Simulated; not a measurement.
Working through a rigid torsion scan of C3H7NSi, SMILES C#CN(C)[SiH3]

Program: an electronic-structure code through its Python package.

Run as a notebook:

In [1]:
```python
import dft as az
from ase import Atoms

atoms = Atoms(["C", "C", "N", "C", "Si", "H", "H", "H", "H", "H", "H", "H"], positions=[
    (-0.152, 2.3318, 0.9604),
    (-0.2816, 1.2981, 0.4212),
    (-0.4299, -0.0156, -0.2273),
    (-0.7128, -1.0744, 0.6921),
    (0.8481, -0.3849, -1.3259),
    (-0.1359, 3.3488, 1.4105),
    (0.0299, -1.3128, 1.4261),
    (-1.0094, -1.9875, 0.15),
    (-1.6776, -0.7761, 1.3016),
    (0.9878, 0.7225, -2.2703),
    (0.4881, -1.6434, -1.9761),
    (2.1222, -0.5618, -0.5283),
])
```

In [2]:
```python
first = (
    az.Crystal.molecule_from_ase(atoms).calculation()
    .basis(gaussian="def2-SVP")
    .functional("pbe0")
    .relax(force_tolerance=0.02, max_steps=80)
)
atoms.positions = first.run(threads=1, pin="off").report["positions_ang"]
```

In [3]:
```python
start = atoms.get_dihedral(1, 2, 3, 6)
energies = {}
for turn in range(0, 121, 20):
    turned = atoms.copy()
    turned.set_dihedral(1, 2, 3, 6, start + turn, indices=[3, 6, 7, 8])
    setup = az.Crystal.molecule_from_ase(turned).calculation()
    setup = setup.basis(gaussian="def2-SVP")
    setup = setup.correlation("MP2")
    energies[round((start + turn) % 360)] = setup.run(threads=1, pin="off").report["free_energy_ev"]
floor = min(energies.values())
print("dihedral C1-N2-C3-H6 (deg)   E - E(min) (eV)")
for angle, e in sorted(energies.items()):
    print(f"{angle:8d} {(e - floor):14.3f}  " + "#" * int(30 * (e - floor) / max(max(energies.values()) - floor, 1e-9)))
```
```text
dihedral C1-N2-C3-H6 (deg)   E - E(min) (eV)
      12          0.064  ##########################
      32          0.033  #############
      52          0.010  ####
     292          0.000
     312          0.015  ######
     332          0.050  ####################
     352          0.072  ##############################
```

Notes:
- The settings weren't tested for convergence.
- The scan is rigid and the energies are electronic, in a modest basis. With rigid groups the curve can differ much from the relaxed path, the start wasn't checked as a minimum of this torsion, and equivalent turns needn't return to the same energy.
- The start is relaxed with a density functional and scanned with the wavefunction method, so it isn't exactly that method's minimum.
- Finished in 2.1 min on 1 thread of Intel(R) Xeon(R) Platinum 8259CL CPU @ 2.50GHz (Skylake/Cascade Lake) (shared host), peak memory 0.32 GiB.
